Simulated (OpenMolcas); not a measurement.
**CdClHO (SMILES [OH][Cd][Cl]): BLYP/ANO-RCC-VDZ (DKH2)**

Aim: the electrostatic solvation energy at fixed shape (PCM, chlorobenzene) of CdClHO at BLYP/ANO-RCC-VDZ (DKH2), from 2 runs. 

The results are computed with OpenMolcas 26.06.

## Step 1: The system as given

CdClHO has 4 atoms, charge 0, and is taken as a singlet. As SMILES, `[OH][Cd][Cl]`. The shape is that of a PBE0-D4/def2-TZVP optimisation.

Bond lengths: O1–Cd2 1.960 Å, Cd2–Cl3 2.263 Å, O1–H4 0.960 Å. Angles: O1–Cd2–Cl3 176.3°, Cd2–O1–H4 112.7°.

## Step 2: Energy and forces at BLYP/ANO-RCC-VDZ (DKH2)

The input, mol.input:

```
&GATEWAY
COORD
4
angstrom
O       -0.942700       0.761800      -0.794900
Cd       0.513700      -0.131900       0.165500
Cl       2.287000      -1.071400       1.210400
H       -1.802500       0.381100      -0.601200
BASIS = ANO-RCC-VDZ
GROUP = NoSym
&SEWARD
&SCF
KSDFT = BLYP
PRORBITALS = 1
&ALASKA
```

Started as:

```console
export MOLCAS_MEM=1860
pymolcas mol.input > mol.log
```

What it wrote:

```text
--- Start Module: gateway ---

                                              &GATEWAY

                       available to each process: 1.9 GB of memory, 1 thread

++    Symmetry information:
      ---------------------

                    Character Table for C1

                             E
                    a        1  x, y, xy, Rz, z, xz, Ry, yz, Rx, I
--

++    Basis set information:
      ----------------------

      Basis set label: O.ANO-RCC...3S2P.

      Electronic valence basis set:
      ------------------
      Associated Effective Charge   8.000000 au
      Associated Actual Charge      8.000000 au
      Nuclear Model: Point charge

      Shell  nPrim  nBasis  Cartesian Spherical Contaminant
         s      14       3        X
         p       9       2        X

      Basis set label: CD.ANO-RCC...6S5P3D.

      Electronic valence basis set:
      ------------------
      Associated Effective Charge  48.000000 au
      Associated Actual Charge     48.000000 au
      Nuclear Model: Point charge

      Shell  nPrim  nBasis  Cartesian Spherical Contaminant
         s      21       6        X
         p      19       5        X
         d      13       3                 X

      Basis set label: CL.ANO-RCC...4S3P.

[... 119 lines left out ...]
      Nuclear repulsion energy =  328.08201242
[... 65 lines left out ...]
++ Convergence information
                                   BLYP       iterations: Energy and convergence statistics
[... 20 lines left out ...]
       Convergence after  13 Iterations
[... 3 lines left out ...]
 *                                             SCF/KS-DFT Program, Final results                                             *
 *                                                       Final Results                                                       *
[... 131 lines left out ...]
      Dipole Moment (debye):
[... 29 lines left out ...]
 Basis Label        Type   Center Phase
   1   O1           x         1     1
   2   O1           y         1     1
   3   O1           z         1     1
   4   CD2          x         2     1
   5   CD2          y         2     1
   6   CD2          z         2     1
   7   CL3          x         3     1
   8   CL3          y         3     1
   9   CL3          z         3     1
  10   H4           x         4     1
  11   H4           y         4     1
  12   H4           z         4     1

                     No automatic utilization of translational and rotational invariance of the energy is employed.

 DFT contribution computed for a moving grid.

 Conventional ERI gradients!

 **************************************************
 *              Molecular gradients               *
 **************************************************

  Irreducible representation: a
 ------------------------------------------------------------------------------------------
                              X                       Y                       Z
 ------------------------------------------------------------------------------------------
  O1               -2.45667116383110E-02   -2.02261972008060E-02    1.33638667439229E-02
  CD2               5.66211044165854E-03   -4.19798420186002E-03    4.33970660858485E-03
  CL3              -2.24400654796995E-02    1.16154860284645E-02   -1.29935304302329E-02
  H4                4.13446666763955E-02    1.28086953741733E-02   -4.71004292226529E-03
 ------------------------------------------------------------------------------------------

--- Stop Module: alaska /rc=_RC_ALL_IS_WELL_ ---
--- Module alaska spent 14 seconds ---

.##################.
.# Happy landing! #.
.##################.

    Timing: Wall=21.29 User=19.71 System=1.32
```

It took 22 s on 1 thread of Intel Xeon 6975P-C (Granite Rapids), shared host; peak memory 0.6 GiB.

## Step 3: Energy and forces at BLYP/ANO-RCC-VDZ (DKH2, PCM chlorobenzene)

The input, mol.inp:

```
>>> EXPORT MOLCAS_PRINT=2
&GATEWAY
Coord
4
angstrom
O       -0.942700       0.761800      -0.794900
Cd       0.513700      -0.131900       0.165500
Cl       2.287000      -1.071400       1.210400
H       -1.802500       0.381100      -0.601200
Basis=ANO-RCC-VDZ
Group=NoSym
RF-Input
PCM-Model
Solvent=chlorobenzene
End of RF-Input
&SEWARD
&SCF
KSDFT=BLYP
PrOrbitals=1
&ALASKA
```

Started as:

```console
export MOLCAS_MEM=1860
pymolcas mol.inp > mol.log
```

What it wrote, cut to the lines that bear on the results:

```text
--- Start Module: gateway ---
[...]
       Convergence after  13 Iterations
[...]
      Dipole Moment (debye):
[... 29 lines left out ...]
 Basis Label        Type   Center Phase
   1   O1           x         1     1
[...]
 *              Molecular gradients               *
 **************************************************
  Irreducible representation: a
 ------------------------------------------------------------------------------------------
                              X                       Y                       Z
 ------------------------------------------------------------------------------------------
  O1               -2.36644541732751E-02   -2.48487320419564E-02    1.73737126341997E-02
  CD2               8.97742667157964E-03   -4.62365925937025E-03    4.95576514232265E-03
  CL3              -2.67617822313682E-02    1.40620683033497E-02   -1.57108067735194E-02
  H4                4.38689010822548E-02    1.62284408065916E-02   -7.13140753561370E-03
 ------------------------------------------------------------------------------------------
--- Stop Module: alaska /rc=_RC_ALL_IS_WELL_ ---
[...]
```

Run time: 29 s. Hardware: 1 thread of Intel Xeon 6975P-C (Granite Rapids), shared host; peak memory 0.59 GiB.

## Step 4: Outcome

At BLYP/ANO-RCC-VDZ (DKH2):

```
                                        quantity           value
                         gas phase: total energy  -6130.66227 Eh
                        gas phase: dipole moment          2.14 D
                          gas phase: HOMO energy        -6.73 eV
                          gas phase: LUMO energy        -2.88 eV
                        gas phase: HOMO–LUMO gap         3.85 eV
             gas phase: largest force on an atom      2.239 eV/Å
                PCM, chlorobenzene: total energy  -6130.68400 Eh
               PCM, chlorobenzene: dipole moment          2.68 D
                 PCM, chlorobenzene: HOMO energy        -6.21 eV
                 PCM, chlorobenzene: LUMO energy        -2.14 eV
               PCM, chlorobenzene: HOMO–LUMO gap         4.08 eV
    PCM, chlorobenzene: largest force on an atom      2.433 eV/Å
energy change from gas to solvent at fixed shape       -0.591 eV
```

The solvent model (PCM, chlorobenzene) lowers the energy by 0.59 eV (−13.6 kcal/mol) at the same shape. It holds the electrostatic part alone, without cavity or dispersion terms. The largest force (PCM, chlorobenzene) is 2.43 eV/Å: the shape isn't a stationary point for this species at this level. The largest force (gas phase) is 2.24 eV/Å: the shape isn't a stationary point for this species at this level.
